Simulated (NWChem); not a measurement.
**NBrO (nitrosyl bromide): levels of theory compared**

Aim: a comparison of 6 runs (HF/def2-SVP, HF/def2-TZVP, PBE/cc-pVDZ, PBE0/def2-SVP, B3LYP/aug-cc-pVDZ, MP2/def2-TZVP) of NBrO (nitrosyl bromide). 

Program for the calculation: NWChem 7.3.0.

**1. Starting point**

The species is NBrO (3 atoms), meant as a singlet with charge 0. SMILES: `O=NBr`. The shape is that of a PBE0-D4/def2-TZVP optimisation.

Bond lengths: O1–N2 1.126 Å, N2–Br3 2.117 Å. Angles: O1–N2–Br3 114.9°.

**2. Energy and gradient at HF/def2-SVP (run 1)**

nw.nw

```
start nw
title "BrNO gradient"
memory total 2200 mb
charge 0
geometry units angstroms noautosym nocenter noautoz
   O        0.941780      -0.646800       0.448530
   N       -0.044940      -0.636480      -0.092930
   Br      -0.896840       1.283280      -0.355590
end
basis spherical bse
   O library def2-SVP
   N library def2-SVP
   Br library def2-SVP
end
scf
   thresh 1e-08
   maxiter 80
end
task scf gradient
```

The run is started by

```console
$ nwchem nw.nw > nw.out
```

Standard output:

```text
[...]
  functions       =    60
[...]
  wavefunction    = RHF
[...]
         Total SCF energy =  -2701.195397405111
      One-electron energy =  -4039.161520405328
      Two-electron energy =   1197.170327281662
 Nuclear repulsion energy =    140.795795718556
        Time for solution =      4.4s
[...]
                         RHF ENERGY GRADIENTS
    atom               coordinates                        gradient
                 x          y          z           x          y          z
   1 O       1.779706  -1.222275   0.847599    0.055591  -0.004524   0.030083
   2 N      -0.084924  -1.202773  -0.175612   -0.051468  -0.000202  -0.028322
   3 Br     -1.694782   2.425048  -0.671968   -0.004124   0.004726  -0.001761
[...]
```

Wall time 6.3 s (1 thread of AMD EPYC 9R45 (Zen 5), shared host); peak memory 0.1 GiB.

**3. Energy and forces at HF/def2-TZVP (run 2)**

brno.nw

```
start brno
title "BrNO"
memory stack 880 mb heap 220 mb global 1100 mb

geometry units angstroms noautosym nocenter noautoz
   O     0.941780   -0.646800    0.448530
   N    -0.044940   -0.636480   -0.092930
   Br   -0.896840    1.283280   -0.355590
end

basis "ao basis" spherical bse
   O library def2-TZVP
   N library def2-TZVP
   Br library def2-TZVP
end

scf
   singlet
   rhf
   thresh 1e-08
   maxiter 80
   print low
end

task scf gradient
```

The run is started by

```console
$ nwchem brno.nw > brno.out
```

Standard output:

```text
[...]
  functions       =   110
[...]
  wavefunction    = RHF
[...]
         Total SCF energy =  -2701.677243704315
      One-electron energy =  -4039.903181088477
      Two-electron energy =   1197.430141665606
 Nuclear repulsion energy =    140.795795718556
        Time for solution =     28.5s
[...]
                         RHF ENERGY GRADIENTS
    atom               coordinates                        gradient
                 x          y          z           x          y          z
   1 O       1.779706  -1.222275   0.847599    0.063702  -0.004906   0.034502
   2 N      -0.084924  -1.202773  -0.175612   -0.058181  -0.002623  -0.032273
   3 Br     -1.694782   2.425048  -0.671968   -0.005520   0.007529  -0.002228
 Task  times  cpu:       37.6s     wall:       37.6s
 Total times  cpu:       37.6s     wall:       37.6s
```

It took 38 s on 1 thread of AMD EPYC 9R45 (Zen 5), shared host; peak memory 0.11 GiB.

Runs 3 to 5 aren't shown in full; the table further down has their settings and results.

**4. Energy and gradient at MP2/def2-TZVP (run 6)**

brno.nw

```
start brno
title "BrNO gradient"
memory 2200 mb
geometry units angstroms noautosym nocenter noautoz
O     0.941780   -0.646800    0.448530
N    -0.044940   -0.636480   -0.092930
Br   -0.896840    1.283280   -0.355590
end
basis spherical bse
O library def2-TZVP
N library def2-TZVP
Br library def2-TZVP
end
scf
thresh 1e-08
maxiter 80
noprint "final vectors analysis"
end
mp2
freeze core 11
tight
end
task mp2 gradient
```

The run is started by

```console
$ nwchem brno.nw > brno.out
```

Standard output:

```text
[...]
  functions       =   110
[...]
  wavefunction    = RHF
[...]
         Total SCF energy =  -2701.677243704315
      One-electron energy =  -4039.903181088477
      Two-electron energy =   1197.430141665606
 Nuclear repulsion energy =    140.795795718556
        Time for solution =     27.9s
[...]
          Total MP2 energy         -2702.394063683248
[...]
                         mp2 ENERGY GRADIENTS
    atom               coordinates                        gradient
                 x          y          z           x          y          z
   1 O       1.779706  -1.222275   0.847599   -0.026973   0.000975  -0.014727
   2 N      -0.084924  -1.202773  -0.175612    0.022689   0.007877   0.013320
   3 Br     -1.694782   2.425048  -0.671968    0.004284  -0.008852   0.001407
[...]
```

Run time: 66 s. Hardware: 1 thread of AMD EPYC 9R45 (Zen 5), shared host; peak memory 0.48 GiB.

**5. The series**

```tsv
run	level	iteration cap	module	energy (Eh)	dipole moment (D)	HOMO energy (eV)	LUMO energy (eV)	wall time
1	HF/def2-SVP	80	scf	-2701.195397	1.81	-10.87	1.17	6.3 s
2	HF/def2-TZVP	80	scf	-2701.677244	–	–	–	38 s
3	PBE/cc-pVDZ	100	dft	-2703.536012	1.81	-6.64	-4.53	93 s
4	PBE0/def2-SVP	100	dft	-2703.199656	1.77	-8.00	-3.63	7.2 s
5	B3LYP/aug-cc-pVDZ	100	dft	-2704.078899	1.87	-7.98	-4.06	2.2 min
6	MP2/def2-TZVP	80	mp2	-2702.394064	2.53	–	–	66 s
```

**6. Results**

| quantity | value |
| --- | --- |
| run 6: total energy | -2702.39406 Eh |
| run 6: dipole moment (of the density that the program reports) | 2.53 D |
| run 6: correlation energy (11 core orbitals frozen) | -716.8 mEh |
| run 6: largest force on an atom | 1.581 eV/Å |

In words: Over runs 1, 3, 4, 5, 6 the dipole moment (its size) runs from 1.77 D (PBE0/def2-SVP) to 2.53 D (MP2/def2-TZVP). The two ends differ in method and basis. Over runs 1, 3, 4, 5 the HOMO–LUMO gap runs from 2.11 eV (PBE/cc-pVDZ) to 12.05 eV (HF/def2-SVP). Totals of different functionals can't be ranked against each other. All runs together took 5.8 min, the longest 2.2 min.
